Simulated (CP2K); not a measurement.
# MNDO run of C2H7FSSn (SMILES C[CH2][SnH]([F])[SH])

What is the vertical electron affinity of C2H7FSSn at MNDO? 

The calculation is run with CP2K 2026.2.

4 further runs of the same task are left out: 1 that didn't finish, 3 set aside as unsound or not needed.

**1. The structure to begin with**

C2H7FSSn has 12 atoms, charge 0, and is taken as a singlet. SMILES: `C[CH2][SnH]([F])[SH]`. The shape comes from a force field and isn't a relaxed structure. This is one conformer, not always the lowest.

Bond lengths: C1–C2 1.458 Å, C2–Sn3 2.163 Å, Sn3–F4 1.842 Å, Sn3–S5 2.414 Å, C1–H6 1.164 Å, C1–H7 1.117 Å, C1–H8 1.098 Å, C2–H9 1.125 Å, C2–H10 1.118 Å, Sn3–H11 1.759 Å, S5–H12 1.416 Å. Some angles: C1–C2–Sn3 110.7°, C2–Sn3–F4 109.9°, C2–Sn3–S5 109.6°, F4–Sn3–S5 111.1°, C1–C2–H9 107.8°, C1–C2–H10 108.9°, Sn3–C2–H9 111.5°, Sn3–C2–H10 110.8°, C2–C1–H6 112.3°, C2–C1–H7 113.2°.

**2. Energy and gradient at MNDO**

Input file molecule.pdb:

```
HETATM    1 C    MOL A   1      -0.362   0.784   1.226  1.00  0.00           C
HETATM    2 C    MOL A   1       0.601  -0.250   0.865  1.00  0.00           C
HETATM    3 Sn   MOL A   1       0.163  -1.051  -1.096  1.00  0.00          SN
HETATM    4 F    MOL A   1      -1.509  -1.824  -1.100  1.00  0.00           F
HETATM    5 S    MOL A   1       0.312   0.710  -2.740  1.00  0.00           S
HETATM    6 H    MOL A   1      -0.352   1.676   0.479  1.00  0.00           H
HETATM    7 H    MOL A   1      -0.170   1.232   2.231  1.00  0.00           H
HETATM    8 H    MOL A   1      -1.397   0.419   1.197  1.00  0.00           H
HETATM    9 H    MOL A   1       0.559  -1.050   1.655  1.00  0.00           H
HETATM   10 H    MOL A   1       1.630   0.187   0.894  1.00  0.00           H
HETATM   11 H    MOL A   1       1.371  -2.282  -1.442  1.00  0.00           H
HETATM   12 H    MOL A   1      -0.769   1.394  -2.133  1.00  0.00           H
END
```

Input file mol.inp:

```
&global
  project mol
  run_type ENERGY_FORCE
  print_level MEDIUM
&end

&force_eval
  method QUICKSTEP
  &dft
    charge 0
    multiplicity 1
    &qs
      method MNDO
      eps_default 1.0E-10
      &se
        &coulomb
          cutoff [angstrom] 50
          rc_range [angstrom] 0
        &end
        &exchange
          cutoff [angstrom] 50
          rc_range [angstrom] 0
        &end
      &end
    &end
    &poisson
      periodic NONE
      poisson_solver ANALYTIC
    &end
    &scf
      scf_guess ATOMIC
      eps_scf 1.0E-06
      max_scf 150
      added_mos 2
      &diagonalization
        algorithm STANDARD
      &end
      &mixing
        method DIRECT_P_MIXING
        alpha 0.4
      &end
    &end
    &print
      &moments
        periodic F
        reference COM
        max_moment 1
      &end
      &mo ON
        energies T
        occupation_numbers T
        ndigits 6
        &each
          qs_scf 0
        &end
        add_last NUMERIC
      &end
      &hirshfeld OFF
      &end
    &end
  &end
  &subsys
    &cell
      abc [angstrom] 15.1 16 17
      periodic NONE
    &end
    &topology
      coord_file_name molecule.pdb
      coord_file_format PDB
      conn_file_format OFF
      &center_coordinates
      &end
    &end
  &end
  &print
    &forces ON
    &end
  &end
&end
```

Launch:

```sh
$ OMP_NUM_THREADS=1 cp2k.psmp -i mol.inp -o mol.out
```

Standard output:

```text
CP2K| version string:                                       CP2K version 2026.2
[...]
 GLOBAL| Method name                                                        CP2K
[...]
 GLOBAL| Run type                                                   ENERGY_FORCE
[...]
                             - Atoms:                                         12
[...]
                             - Spherical basis functions:                     27
[...]
 Number of electrons:                                                         32
[...]
     1 P_Mix/Diag. 0.40E+00    0.0     0.79068782       -35.7186089171 -3.57E+01
[...]
    18 DIIS/Diag.  0.26E-06    0.0     0.00000079       -42.5381028177 -7.87E-12
  *** SCF run converged in    18 steps ***
  Core-core repulsion energy [eV]:                           2140.39758158408404
  Core Hamiltonian energy [eV]:                             -1866.75885105497468
  Two-electron integral energy [eV]:                        -2862.31874966445048
  Electronic energy [eV]:                                   -3297.91822588720015
  Total energy [eV]:                                        -1157.52064430311611
  Atomic reference energy [eV]:                              1156.83130626875277
  Heat of formation [kcal/mol]:                               -15.89651397325921
[...]
 SE_DIPOLE| Moment [Debye]         -1.48332084      -1.08325215      -1.69290720
 SE_DIPOLE| Derivative [a.u.]       0.00000000       0.00000000       0.00000000
 ENERGY| Total FORCE_EVAL ( QS ) energy [hartree]            -42.538102817738427
 FORCES| Atomic forces [hartree/bohr]
 FORCES|   Atom     x               y               z               |f|
 FORCES|      1 -2.92072932E-02  6.61750744E-02 -1.05193979E-02   7.30948984E-02
 FORCES|      2  2.25821808E-02 -3.20744558E-02 -5.61233642E-03   3.96260511E-02
 FORCES|      3  9.07974614E-02  1.56860770E-02 -6.83287180E-03   9.23954552E-02
 FORCES|      4 -3.45838900E-02 -1.56542847E-02 -1.21254756E-03   3.79812104E-02
 FORCES|      5 -5.30254950E-02  9.30225764E-04  5.06019389E-02   7.33016006E-02
 FORCES|      6  2.22040196E-03 -2.17516144E-02  2.14630481E-02   3.06386251E-02
 FORCES|      7 -4.97527850E-04 -3.24929097E-03 -3.20138222E-03   4.58849365E-03
 FORCES|      8 -9.87634720E-03 -2.61142897E-03  5.06207182E-03   1.14011564E-02
 FORCES|      9  3.41623696E-03 -2.72450379E-04 -1.56524486E-02   1.60232348E-02
 FORCES|     10 -3.82830839E-03 -9.83151507E-03 -9.07873580E-03   1.39189826E-02
 FORCES|     11 -3.22643030E-02  2.55079991E-02  5.35686814E-03   4.14769731E-02
 FORCES|     12  4.42668834E-02 -2.28543359E-02 -3.03742066E-02   5.83478368E-02
 FORCES| Sum    -3.88578059E-16  1.24900090E-16  4.44089210E-16
[...]
```

It took 0.22 s on 1 thread of Arm Neoverse V2, shared host.

**3. The doublet anion**

molecule.pdb is that of step 2.

Input file run.inp:

```
&GLOBAL
   PROJECT_NAME run
   RUN_TYPE ENERGY_FORCE
   PRINT_LEVEL MEDIUM
&END GLOBAL

&FORCE_EVAL
   METHOD QUICKSTEP
   &DFT
      CHARGE -1
      MULTIPLICITY 2
      UKS T
      &QS
         METHOD MNDO
         EPS_DEFAULT 1.0E-10
         &SE
            &COULOMB
               CUTOFF [angstrom] 50
               RC_RANGE [angstrom] 0
            &END COULOMB
            &EXCHANGE
               CUTOFF [angstrom] 50
               RC_RANGE [angstrom] 0
            &END EXCHANGE
         &END SE
      &END QS
      ! isolated system
      &POISSON
         PERIODIC NONE
         POISSON_SOLVER ANALYTIC
      &END POISSON
      &SCF
         SCF_GUESS ATOMIC
         EPS_SCF 1.0E-06
         MAX_SCF 40
         &OT
            MINIMIZER DIIS
            PRECONDITIONER FULL_ALL
         &END OT
         &OUTER_SCF
            EPS_SCF 1.0E-06
            MAX_SCF 10
         &END OUTER_SCF
      &END SCF
      ! extra output
      &PRINT
         &MOMENTS
            PERIODIC F
            REFERENCE COM
            MAX_MOMENT 1
         &END MOMENTS
         &MO_CUBES
            NLUMO 5
            NHOMO -1
            WRITE_CUBE F
         &END MO_CUBES
         &HIRSHFELD OFF
         &END HIRSHFELD
      &END PRINT
   &END DFT
   &SUBSYS
      ! vacuum box
      &CELL
         ABC 15.1 16 17
         PERIODIC NONE
      &END CELL
      &TOPOLOGY
         COORD_FILE_NAME molecule.pdb
         COORD_FILE_FORMAT PDB
         CONN_FILE_FORMAT OFF
         &CENTER_COORDINATES
         &END CENTER_COORDINATES
      &END TOPOLOGY
   &END SUBSYS
   &PRINT
      &FORCES ON
      &END FORCES
   &END PRINT
&END FORCE_EVAL
```

Launch:

```sh
$ OMP_NUM_THREADS=1 cp2k.psmp run.inp > run.out
```

Standard output (excerpt; [...] marks lines left out):

```text
CP2K| version string:                                       CP2K version 2026.2
[...]
 GLOBAL| Method name                                                        CP2K
[...]
 GLOBAL| Run type                                                   ENERGY_FORCE
[...]
                             - Atoms:                                         12
[...]
                             - Spherical basis functions:                     27
[...]
 Number of electrons:                                                         17
[...]
     1 OT DIIS     0.15E+00    0.0     0.14413043       -36.9721949704 -3.70E+01
[...]
    10 OT DIIS     0.15E+00    0.0     0.00000059       -42.6304802251 -7.64E-10
  *** SCF run converged in    10 steps ***
  Core-core repulsion energy [eV]:                           2140.39758158408404
  Core Hamiltonian energy [eV]:                             -1902.70712290299639
  Two-electron integral energy [eV]:                        -2795.44964015106007
  Electronic energy [eV]:                                   -3300.43194297852642
  Total energy [eV]:                                        -1160.03436139444261
  Atomic reference energy [eV]:                              1156.83130626875277
  Heat of formation [kcal/mol]:                               -73.86421178642446
[...]
 SE_DIPOLE| Moment [Debye]          0.31526336       0.15455217      -2.41275136
 SE_DIPOLE| Derivative [a.u.]       0.00000000       0.00000000       0.00000000
 *** WARNING in qs_scf_post_se.F:140 :: Printing of MO cube files not ***
 *** implemented for Semi-Empirical method.                           ***
 ENERGY| Total FORCE_EVAL ( QS ) energy [hartree]            -42.630480225281261
[...]
```

Run time: 0.8 s. Hardware: 1 thread of Arm Neoverse V2, shared host.

**4. What came out**

Level: MNDO.

| quantity | value |
| --- | --- |
| singlet C2H7FSSn: total energy | -42.53810 Eh |
| singlet C2H7FSSn: dipole moment | 2.50 D |
| singlet C2H7FSSn: HOMO energy | -10.18 eV |
| singlet C2H7FSSn: LUMO energy | -2.09 eV |
| singlet C2H7FSSn: HOMO–LUMO gap | 8.08 eV |
| singlet C2H7FSSn: heat of formation at this unrelaxed shape | -15.9 kcal/mol |
| singlet C2H7FSSn: largest force on an atom | 4.751 eV/Å |
| doublet anion: total energy | -42.63048 Eh |
| doublet anion: heat of formation at this unrelaxed shape | -73.9 kcal/mol |
| doublet anion: largest force on an atom | 4.894 eV/Å |
| vertical electron affinity (to the doublet anion) | 2.514 eV |

**Reading.** At fixed nuclei the extra electron is bound by 2.51 eV (58 kcal/mol). The largest force (singlet C2H7FSSn) is 4.75 eV/Å: the shape isn't a stationary point for this species at this level. A minimal valence basis can't be trusted even for the sign of an electron affinity.
